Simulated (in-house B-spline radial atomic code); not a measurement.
# Lv⁶²⁺: excited configurations in jj coupling

How much energy does it take to promote electrons of Lv⁶²⁺ to other shells? Each configuration is solved by itself and compared with the reference.

Method: Dirac-Hartree-Fock, average of configuration, Fermi nucleus, basis-set limit. Code: in-house B-spline radial atomic code version 1.

## Step 1: The system

| Property | Result |
| --- | --- |
| element | livermorium (Z = 116) |
| charge | +62 |
| electrons | 54 |
| configuration | 1s2 2s2 2p6 3s2 3p6 3d10 4s2 4p6 4d10 4f-6 4f+2 |
| Hamiltonian | Dirac-Coulomb |
| nucleus | Fermi, rms radius 6.123 fm |

In configurations, a minus sign after the shell means j = l − 1/2 and a plus sign j = l + 1/2; the count of electrons follows.

The configuration is taken from the isoelectronic series, and need not be the lowest at this charge.

Settings, as recorded:

```ini
Z = 116
electrons = 54.0
configuration = 1s2 2s2 2p6 3s2 3p6 3d10 4s2 4p6 4d10 4f-6 4f+2
hamiltonian = dirac
method = hf
spin_polarised = False
nucleus = fermi
rms_radius = 6.122588435307758
mass_number = 293
atomic_mass = 293.204583
speed_of_light = 137.035999084
```

This reference run was done before. Its total energy is -49373.056476 hartree, and its levels are (the highest eight at most):

| orbital | occupation | energy (eV) | <r> (bohr) |
| --- | --- | --- | --- |
| 3d5/2 | 6 | -9979.74 | 0.1053 |
| 4s1/2 | 2 | -6455.82 | 0.2092 |
| 4p1/2 | 2 | -6207.63 | 0.2038 |
| 4p3/2 | 4 | -5162.23 | 0.2427 |
| 4d3/2 | 4 | -4779.90 | 0.2314 |
| 4d5/2 | 6 | -4591.10 | 0.2417 |
| 4f5/2 | 6 | -4128.51 | 0.2170 |
| 4f7/2 | 2 | -4067.39 | 0.2217 |

## Step 2: Run with 1s2 2s2 2p6 3s2 3p6 3d10 4s2 4p6 4d10 4f-1 4f+6 6p-1

Changes to the settings of step 1:

```diff
@@ -2,3 +2,3 @@
 electrons = 54.0
-configuration = 1s2 2s2 2p6 3s2 3p6 3d10 4s2 4p6 4d10 4f-6 4f+2
+configuration = 1s2 2s2 2p6 3s2 3p6 3d10 4s2 4p6 4d10 4f-1 4f+6 6p-1
 hamiltonian = dirac
```

The program writes no log. Results of the run, from its result record (rounded, main fields):

```text
{
  "status": "converged",
  "iterations": 8,
  "energy [hartree]": {"total": -49292.1240738, "kinetic": 74639.7277002, "nuclear": -133411.384502, "coulomb": 10060.5134134, "exact_exchange": -580.980685654},
  "breit [hartree]": {"gaunt": 99.47148, "retardation": -9.772061, "frequency_dependence": -2.956154},
  "qed [hartree]": {"uehling": -40.58464, "wichmann_kroll": 2.606697},
  "recoil [hartree]": 0.04318805,
  "orbitals [hartree, bohr; first row names the columns]": [
    ["name", "occ", "eps", "<r>"],
    ["1s1/2", 2.0, -7916.3978, 0.0091513],
    ["2s1/2", 2.0, -1741.7461, 0.037463],
    ["2p1/2", 2.0, -1703.6226, 0.028685],
    ["2p3/2", 4.0, -1213.4854, 0.042795],
    ["3s1/2", 2.0, -559.82463, 0.09956],
    ["3p1/2", 2.0, -540.70502, 0.091569],
    ["3p3/2", 4.0, -419.43685, 0.1161],
    ["3d3/2", 4.0, -389.22193, 0.098682],
    ["3d5/2", 6.0, -369.98957, 0.10531],
    ["4s1/2", 2.0, -239.29092, 0.20866],
    ["4p1/2", 2.0, -229.69776, 0.20321],
    ["4p3/2", 4.0, -191.67607, 0.24171],
    ["4d3/2", 4.0, -176.64857, 0.23085],
    ["4d5/2", 6.0, -171.00281, 0.24025],
    ["4f5/2", 1.0, -153.43596, 0.21583],
    ["4f7/2", 6.0, -151.73212, 0.22011],
    ["6p1/2", 1.0, -78.363471, 0.59128]
  ],
  "sum_r [bohr^k]": {"-1": 1151.394, "1": 8.478292, "2": 2.117833},
  "energy_minus_base [hartree]": 80.932402
}
```

Wall time 0.74 s (1 thread, shared host).

energy_minus_base is the energy less that of the reference run.

## Step 3: 1s2 2s2 2p6 3s2 3p6 3d10 4s2 4p6 4d10 4f-5 4f+3

Changes to the settings of step 2:

```diff
@@ -2,3 +2,3 @@
 electrons = 54.0
-configuration = 1s2 2s2 2p6 3s2 3p6 3d10 4s2 4p6 4d10 4f-1 4f+6 6p-1
+configuration = 1s2 2s2 2p6 3s2 3p6 3d10 4s2 4p6 4d10 4f-5 4f+3
 hamiltonian = dirac
```

From the record:

```text
{
  "status": "converged",
  "iterations": 8,
  "energy [hartree]": {"total": -49370.9044451, "kinetic": 74695.0123894, "nuclear": -133666.678598, "coulomb": 10185.96011, "exact_exchange": -585.19834633},
  "breit [hartree]": {"gaunt": 99.56571, "retardation": -9.772822, "frequency_dependence": -2.955291},
  "qed [hartree]": {"uehling": -40.56357, "wichmann_kroll": 2.605137},
  "recoil [hartree]": 0.04321235,
  "orbitals [hartree, bohr; first row names the columns]": [
    ["name", "occ", "eps", "<r>"],
    ["1s1/2", 2.0, -7914.0108, 0.0091512],
    ["2s1/2", 2.0, -1739.0744, 0.03746],
    ["2p1/2", 2.0, -1700.9836, 0.028684],
    ["2p3/2", 4.0, -1210.7686, 0.042791],
    ["3s1/2", 2.0, -557.09695, 0.09959],
    ["3p1/2", 2.0, -538.1759, 0.091646],
    ["3p3/2", 4.0, -416.62863, 0.11615],
    ["3d3/2", 4.0, -387.0533, 0.098905],
    ["3d5/2", 6.0, -366.93489, 0.10529],
    ["4s1/2", 2.0, -237.28266, 0.20917],
    ["4p1/2", 2.0, -228.04909, 0.20375],
    ["4p3/2", 4.0, -189.77777, 0.24264],
    ["4d3/2", 4.0, -175.50413, 0.23148],
    ["4d5/2", 6.0, -168.86214, 0.2416],
    ["4f5/2", 5.0, -151.68103, 0.21703],
    ["4f7/2", 3.0, -149.55964, 0.22159]
  ],
  "sum_r [bohr^k]": {"-1": 1153.594, "1": 8.118008, "2": 1.787866},
  "energy_minus_base [hartree]": 2.15203075
}
```

Run time: 0.61 s. Hardware: 1 thread, shared host.

## Step 4: Run with 1s2 2s2 2p6 3s2 3p6 3d10 4s2 4p6 4d10 4f-1 4f+7

Changes to the settings of step 3:

```diff
@@ -2,3 +2,3 @@
 electrons = 54.0
-configuration = 1s2 2s2 2p6 3s2 3p6 3d10 4s2 4p6 4d10 4f-5 4f+3
+configuration = 1s2 2s2 2p6 3s2 3p6 3d10 4s2 4p6 4d10 4f-1 4f+7
 hamiltonian = dirac
```

From the record:

```text
{
  "status": "converged",
  "iterations": 8,
  "energy [hartree]": {"total": -49363.5378416, "kinetic": 74673.7186212, "nuclear": -133625.648769, "coulomb": 10175.9635287, "exact_exchange": -587.571222669},
  "breit [hartree]": {"gaunt": 99.41677, "retardation": -9.772445, "frequency_dependence": -2.960135},
  "qed [hartree]": {"uehling": -40.5649, "wichmann_kroll": 2.605224},
  "recoil [hartree]": 0.04323001,
  "orbitals [hartree, bohr; first row names the columns]": [
    ["name", "occ", "eps", "<r>"],
    ["1s1/2", 2.0, -7914.3754, 0.0091512],
    ["2s1/2", 2.0, -1739.4538, 0.03746],
    ["2p1/2", 2.0, -1701.3534, 0.028684],
    ["2p3/2", 4.0, -1211.1605, 0.042792],
    ["3s1/2", 2.0, -557.41151, 0.099576],
    ["3p1/2", 2.0, -538.24526, 0.091584],
    ["3p3/2", 4.0, -417.10356, 0.11616],
    ["3d3/2", 4.0, -386.78073, 0.098711],
    ["3d5/2", 6.0, -367.66459, 0.10539],
    ["4s1/2", 2.0, -237.415, 0.2091],
    ["4p1/2", 2.0, -227.72977, 0.20373],
    ["4p3/2", 4.0, -190.04669, 0.24245],
    ["4d3/2", 4.0, -174.87854, 0.23175],
    ["4d5/2", 6.0, -169.42366, 0.24117],
    ["4f5/2", 1.0, -151.51541, 0.21699],
    ["4f7/2", 7.0, -149.8932, 0.22129]
  ],
  "sum_r [bohr^k]": {"-1": 1153.24, "1": 8.131337, "2": 1.79392},
  "energy_minus_base [hartree]": 9.51863423
}
```

It took 0.66 s on 1 thread, shared host.

## Step 5: 1s2 2s2 2p6 3s2 3p6 3d10 4s2 4p6 4d10 4f-4 4f+4

Changes to the settings of step 4:

```diff
@@ -2,3 +2,3 @@
 electrons = 54.0
-configuration = 1s2 2s2 2p6 3s2 3p6 3d10 4s2 4p6 4d10 4f-1 4f+7
+configuration = 1s2 2s2 2p6 3s2 3p6 3d10 4s2 4p6 4d10 4f-4 4f+4
 hamiltonian = dirac
```

From the record:

```text
{
  "status": "converged",
  "iterations": 8,
  "energy [hartree]": {"total": -49368.8764882, "kinetic": 74689.5087323, "nuclear": -133656.139683, "coulomb": 10181.2288188, "exact_exchange": -583.474356119},
  "breit [hartree]": {"gaunt": 99.50933, "retardation": -9.772702, "frequency_dependence": -2.956493},
  "qed [hartree]": {"uehling": -40.56391, "wichmann_kroll": 2.605159},
  "recoil [hartree]": 0.04321682,
  "orbitals [hartree, bohr; first row names the columns]": [
    ["name", "occ", "eps", "<r>"],
    ["1s1/2", 2.0, -7914.1045, 0.0091512],
    ["2s1/2", 2.0, -1739.1718, 0.03746],
    ["2p1/2", 2.0, -1701.0786, 0.028684],
    ["2p3/2", 4.0, -1210.8691, 0.042791],
    ["3s1/2", 2.0, -557.1781, 0.099586],
    ["3p1/2", 2.0, -538.19584, 0.09163],
    ["3p3/2", 4.0, -416.74966, 0.11615],
    ["3d3/2", 4.0, -386.98758, 0.098857],
    ["3d5/2", 6.0, -367.11952, 0.10531],
    ["4s1/2", 2.0, -237.31719, 0.20915],
    ["4p1/2", 2.0, -227.97079, 0.20374],
    ["4p3/2", 4.0, -189.84617, 0.24259],
    ["4d3/2", 4.0, -175.34915, 0.23155],
    ["4d5/2", 6.0, -169.00376, 0.24149],
    ["4f5/2", 4.0, -151.64111, 0.21702],
    ["4f7/2", 4.0, -149.6444, 0.22151]
  ],
  "sum_r [bohr^k]": {"-1": 1153.503, "1": 8.121498, "2": 1.789468},
  "energy_minus_base [hartree]": 4.17998758
}
```

Run time: 0.81 s. Hardware: 1 thread, shared host.

## Step 6: All configurations in order

| net move | configuration | energy above the reference (eV) | largest <r> (bohr) |
| --- | --- | --- | --- |
| 4f5/2 → 4f7/2 | 1s2 2s2 2p6 3s2 3p6 3d10 4s2 4p6 4d10 4f-5 4f+3 | 58.560 | 0.243 |
| 2×4f5/2 → 2×4f7/2 | 1s2 2s2 2p6 3s2 3p6 3d10 4s2 4p6 4d10 4f-4 4f+4 | 113.74 | 0.243 |
| 5×4f5/2 → 5×4f7/2 | 1s2 2s2 2p6 3s2 3p6 3d10 4s2 4p6 4d10 4f-1 4f+7 | 259.02 | 0.242 |
| 5×4f5/2 → 4×4f7/2, 6p1/2 | 1s2 2s2 2p6 3s2 3p6 3d10 4s2 4p6 4d10 4f-1 4f+6 6p-1 | 2202.28 | 0.591 |

What this shows: The energies run from 58.560 eV (4f5/2 → 4f7/2) to 2202.28 eV (5×4f5/2 → 4×4f7/2, 6p1/2). These are averages over configurations, without correlation, not spectroscopic levels.
